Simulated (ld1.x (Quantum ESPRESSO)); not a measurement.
# Hf: generating and testing an ultrasoft potential

Aim: build the potential from the settings below, then test how well it stands in for the atom: other configurations, scattering, ghost states and the plane-wave cutoff that it needs.

Program: ld1.x (Quantum ESPRESSO) 7.5. Reference atom: LDA (PW92), scalar-relativistic, spherical and spin-unpolarised. All values are calculated.

### Step 1. The atom and the settings

Typed settings, in words:

```json
{"element": "hafnium (Hf, Z = 72)", "type": "ultrasoft", "frozen core": "[Kr] 4d10 4f14 5s2", "valence charge": "10", "reference configuration": "5p6 5d2 6s2 6p0", "partial waves": "6s (bound): rcut 2.65, rcutus 3.10 bohr; 6s channel at 0.05 Ry: rcut 2.65, rcutus 3.10 bohr; 5p (bound): rcut 1.85, rcutus 2.45 bohr; 6p (bound, empty): rcut 1.85, rcutus 2.45 bohr; 5d (bound): rcut 3.10, rcutus 3.45 bohr; 5d channel at 0.2 Ry: rcut 3.10, rcutus 3.45 bohr; 5f channel at 0.2 Ry: rcut 2.00, rcutus 2.60 bohr; 5f channel at 2.85 Ry: rcut 2.00, rcutus 2.60 bohr", "local potential": "all-electron potential smoothed inside 1.85 bohr (lloc = -1)", "core correction": "not asked for", "augmentation charge": "built from norm-conserving waves at rcut, not smoothed further"}
```

The nodes and maxima of the atom's own shells, from an earlier all-electron run, set the scale for the radii.

All-electron outer shells of the reference configuration (LDA (PW92), scalar-relativistic, ld1.x):

| shell | level (eV) | outermost node (bohr) | outermost maximum (bohr) |
| --- | --- | --- | --- |
| 5s | -67.18 | 0.55 | 1.01 |
| 5p | -35.71 | 0.60 | 1.16 |
| 4f | -17.03 | – | 0.45 |
| 6s | -5.26 | 1.37 | 2.89 |
| 5d | -2.87 | 0.67 | 1.71 |
| 6p | -1.47 | 1.66 | 4.05 |

### Step 2. The generation run

File Hf.in:

```
 &input
   title='Hf', zed=72., rel=1, dft='PW', iswitch=3,
   config='[Xe] 4f14 5d2 5f-2 6s2 6p0',
   nld=4, rlderiv=3.75, eminld=-5.0, emaxld=5.0, deld=0.02
 /
 &inputp
   pseudotype=3, tm=.true., lloc=-1, rcloc=1.85,
   nlcc=.false.,
   file_pseudopw='Hf.UPF', file_wfcaegen='ae.wfc', file_wfcncgen='nc.wfc', file_beta='beta', file_chi='chi', file_wfcusgen='us.wfc'
 /
8
6S  1  0   2.00   0.00  2.65  3.10  0.0
6S  1  0   0.00   0.05  2.65  3.10  0.0
5P  2  1   6.00   0.00  1.85  2.45  0.0
6P  3  1   0.00   0.00  1.85  2.45  0.0
5D  3  2   2.00   0.00  3.10  3.45  0.0
5D  3  2   0.00   0.20  3.10  3.45  0.0
5F  4  3  -2.00   0.20  2.00  2.60  0.0
5F  4  3  -2.00   2.85  2.00  2.60  0.0
 &test
   configts(1)='5p6 5d2 6s2 6p0'
 /
```

Command:

```bash
ld1.x < Hf.in > Hf.out
```

The output, Hf.out (without the banner and most projector matrices):

```text
     Program LD1 v.7.5
     --------------------------- All-electron run ----------------------------

     Hf
     scalar relativistic calculation

     atomic number is 72.00
     dft =PW   lsd =0 sic =0 latt =0  beta=0.20 tr2=1.0E-14
     Exchange-correlation= PW
                           (   1   4   0   0   0   0   0)
     mesh =1271 r(mesh) =  99.31870 a.u. xmin = -7.00 dx = 0.01250
     1 Ry =  13.60569312 eV, c = 137.03599908

     n l     nl                  e(Ry)          e(Ha)          e(eV)
     1 0     1S 1( 2.00)     -4794.4767     -2397.2383    -65232.1784
     2 0     2S 1( 2.00)      -820.0299      -410.0149    -11157.0750
     2 1     2P 1( 6.00)      -720.3073      -360.1536     -9800.2800
     3 0     3S 1( 2.00)      -186.8050       -93.4025     -2541.6118
     3 1     3P 1( 6.00)      -157.0185       -78.5092     -2136.3452
     4 0     4S 1( 2.00)       -37.5852       -18.7926      -511.3722
     4 1     4P 1( 6.00)       -27.8086       -13.9043      -378.3547
     3 2     3D 1(10.00)      -121.7040       -60.8520     -1655.8670
     5 0     5S 1( 2.00)        -4.9373        -2.4686       -67.1748
     5 1     5P 1( 6.00)        -2.6250        -1.3125       -35.7152
     4 2     4D 1(10.00)       -15.1749        -7.5875      -206.4652
     4 3     4F 1(14.00)        -1.2520        -0.6260       -17.0338
     5 2     5D 1( 2.00)        -0.2110        -0.1055        -2.8701
     6 0     6S 1( 2.00)        -0.3867        -0.1934        -5.2615
     6 1     6P 1( 0.00)        -0.1077        -0.0538        -1.4650

     final scf error:  6.3E-15 reached in  24 iterations

     Etot =  -30138.398915 Ry,  -15069.199457 Ha, -410053.806855 eV

     Ekin =   33018.478184 Ry,   16509.239092 Ha,  449239.281555 eV
     Encl =  -74371.835083 Ry,  -37185.917542 Ha,-1011880.365136 eV
     Eh   =   11812.090163 Ry,    5906.045081 Ha,  160711.673893 eV
     Exc  =    -597.132178 Ry,    -298.566089 Ha,   -8124.397167 eV

     normalization and overlap integrals

     s(1S/1S) =  1.000000  <r> =   0.0190  <r2> =    0.0005  r(max) =   0.0120
     s(2S/2S) =  1.000000  <r> =   0.0804  <r2> =    0.0076  r(max) =   0.0679
     s(2P/2P) =  1.000000  <r> =   0.0717  <r2> =    0.0063  r(max) =   0.0556
     s(3S/3S) =  1.000000  <r> =   0.2088  <r2> =    0.0499  r(max) =   0.1917
     s(3P/3P) =  1.000000  <r> =   0.2087  <r2> =    0.0505  r(max) =   0.1893
     s(4S/4S) =  1.000000  <r> =   0.4685  <r2> =    0.2479  r(max) =   0.4375
     s(4P/4P) =  1.000000  <r> =   0.4979  <r2> =    0.2822  r(max) =   0.4599
     s(3D/3D) =  1.000000  <r> =   0.1890  <r2> =    0.0419  r(max) =   0.1550
     s(5S/5S) =  1.000000  <r> =   1.1343  <r2> =    1.4489  r(max) =   1.0109
     s(5P/5P) =  1.000000  <r> =   1.3430  <r2> =    2.0539  r(max) =   1.1599
     s(4D/4D) =  1.000000  <r> =   0.5354  <r2> =    0.3327  r(max) =   0.4716
     s(4F/4F) =  1.000000  <r> =   0.6772  <r2> =    0.5954  r(max) =   0.4542
     s(5D/5D) =  1.000000  <r> =   2.4918  <r2> =    7.7766  r(max) =   1.7089
     s(6S/6S) =  1.000000  <r> =   3.4246  <r2> =   13.3846  r(max) =   2.8888
     s(6P/6P) =  1.000000  <r> =   5.0299  <r2> =   29.4243  r(max) =   4.0484

     ------------------------ End of All-electron run ------------------------

     --------------------- Generating US pseudopotential ---------------------

      Generating local potential from pseudized AE potential:
      Matching radius rcloc =   1.8500

      Local pseudo, rcloc= 1.865 Estimated cut-off energy=     7.18 Ry

      Wfc   6S  rcut= 2.647  Using Troullier-Martins method
      Wfc-us  6S rcutus= 3.075  Estimated cut-off energy=     4.82 Ry

      Wfc   6S  rcut= 2.647  Using Troullier-Martins method
      Wfc-us  6S rcutus= 3.075  Estimated cut-off energy=     5.59 Ry

      Wfc   5P  rcut= 1.865  Using Troullier-Martins method
      Wfc-us  5P rcutus= 2.456  Estimated cut-off energy=    14.50 Ry

      Wfc   6P  rcut= 1.865  Using Troullier-Martins method
      Wfc-us  6P rcutus= 2.456  Estimated cut-off energy=    27.23 Ry

      Wfc   5D  rcut= 3.075  Using Troullier-Martins method
      Wfc-us  5D rcutus= 3.485  Estimated cut-off energy=     9.63 Ry

      Wfc   5D  rcut= 3.075  Using Troullier-Martins method
      Wfc-us  5D rcutus= 3.485  Estimated cut-off energy=    16.23 Ry

      Wfc   5F  rcut= 2.010  Using Troullier-Martins method
      Wfc-us  5F rcutus= 2.581  Estimated cut-off energy=    21.08 Ry

      Wfc   5F  rcut= 2.010  Using Troullier-Martins method
      Wfc-us  5F rcutus= 2.581  Estimated cut-off energy=    25.20 Ry

     ------------------- End of pseudopotential generation -------------------

     [... the all-electron block is printed once more ...]


     Computing logarithmic derivative in   3.73259
     Computing logarithmic derivative in   3.73259
     Computing the partial wave expansion
     R is outside the sphere for l=    0 j= 0.00
     R is outside the sphere for l=    0 j= 0.00
     R is outside the sphere for l=    1 j= 0.00
     R is outside the sphere for l=    1 j= 0.00
     R is outside the sphere for l=    2 j= 0.00
     R is outside the sphere for l=    2 j= 0.00
     R is outside the sphere for l=    3 j= 0.00
     R is outside the sphere for l=    3 j= 0.00

     ---------------------- Testing the pseudopotential ----------------------

     Hf
     scalar relativistic calculation

     atomic number is 72.00   valence charge is 10.00
     dft =PW   lsd =0 sic =0 latt =0  beta=0.20 tr2=1.0E-14
     mesh =1271 r(mesh) =  99.31870 xmin = -7.00 dx = 0.01250

     n l     nl             e AE (Ry)        e PS (Ry)    De AE-PS (Ry)
     2 1     5P   1( 6.00)       -2.62502       -2.62503        0.00000
     3 2     5D   1( 2.00)       -0.21095       -0.21095        0.00000
     1 0     6S   1( 2.00)       -0.38671       -0.38671        0.00000
     3 1     6P   1( 0.00)       -0.10768       -0.07458       -0.03309  !

     eps = 7.5E-15  iter =  9

     Etot =  -30138.398915 Ry,  -15069.199457 Ha, -410053.806855 eV
     Etotps =   -62.313106 Ry,     -31.156553 Ha,    -847.812995 eV

     Ekin =      11.508960 Ry,       5.754480 Ha,     156.587376 eV
     Encl =    -127.646324 Ry,     -63.823162 Ha,   -1736.716706 eV
     Ehrt =      47.888813 Ry,      23.944406 Ha,     651.560488 eV
     Ecxc =      -8.171284 Ry,      -4.085642 Ha,    -111.175980 eV
     Epseu=      14.106729 Ry,       7.053365 Ha,     191.931828 eV

     ---------------------- End of pseudopotential test ----------------------
```

It took 3.4 s on 1 thread of Neoverse-V1, shared host. This counts the later configuration tests of the new file too.

Partial waves on a coarse radial grid (AE all-electron, PS pseudo):

```
r (bohr)    5d AE   5d PS
   0.173   0.1136  0.0008
   0.345  -0.2441  0.0066
   0.518  -0.2020  0.0215
   0.690   0.0346  0.0482
   0.862   0.2680  0.0879
   1.035   0.4432  0.1400
   1.208   0.5571  0.2017
   1.380   0.6223  0.2684
   1.553   0.6528  0.3359
   1.725   0.6595  0.3982
   1.898   0.6504  0.4514
   2.070   0.6313  0.4913
   2.242   0.6061  0.5161
   2.415   0.5773  0.5258
   2.588   0.5467  0.5214
   2.760   0.5158  0.5058
   2.932   0.4851  0.4824
   3.105   0.4549  0.4547
   3.278   0.4257  0.4257
   3.450   0.3978  0.3978
   3.623   0.3710  0.3710
   3.795   0.3458  0.3458
   3.968   0.3217  0.3217
   4.140   0.2992  0.2992
   4.312   0.2780  0.2780
   4.485   0.2579  0.2579
```

(Part 1 of 2 ends here.)
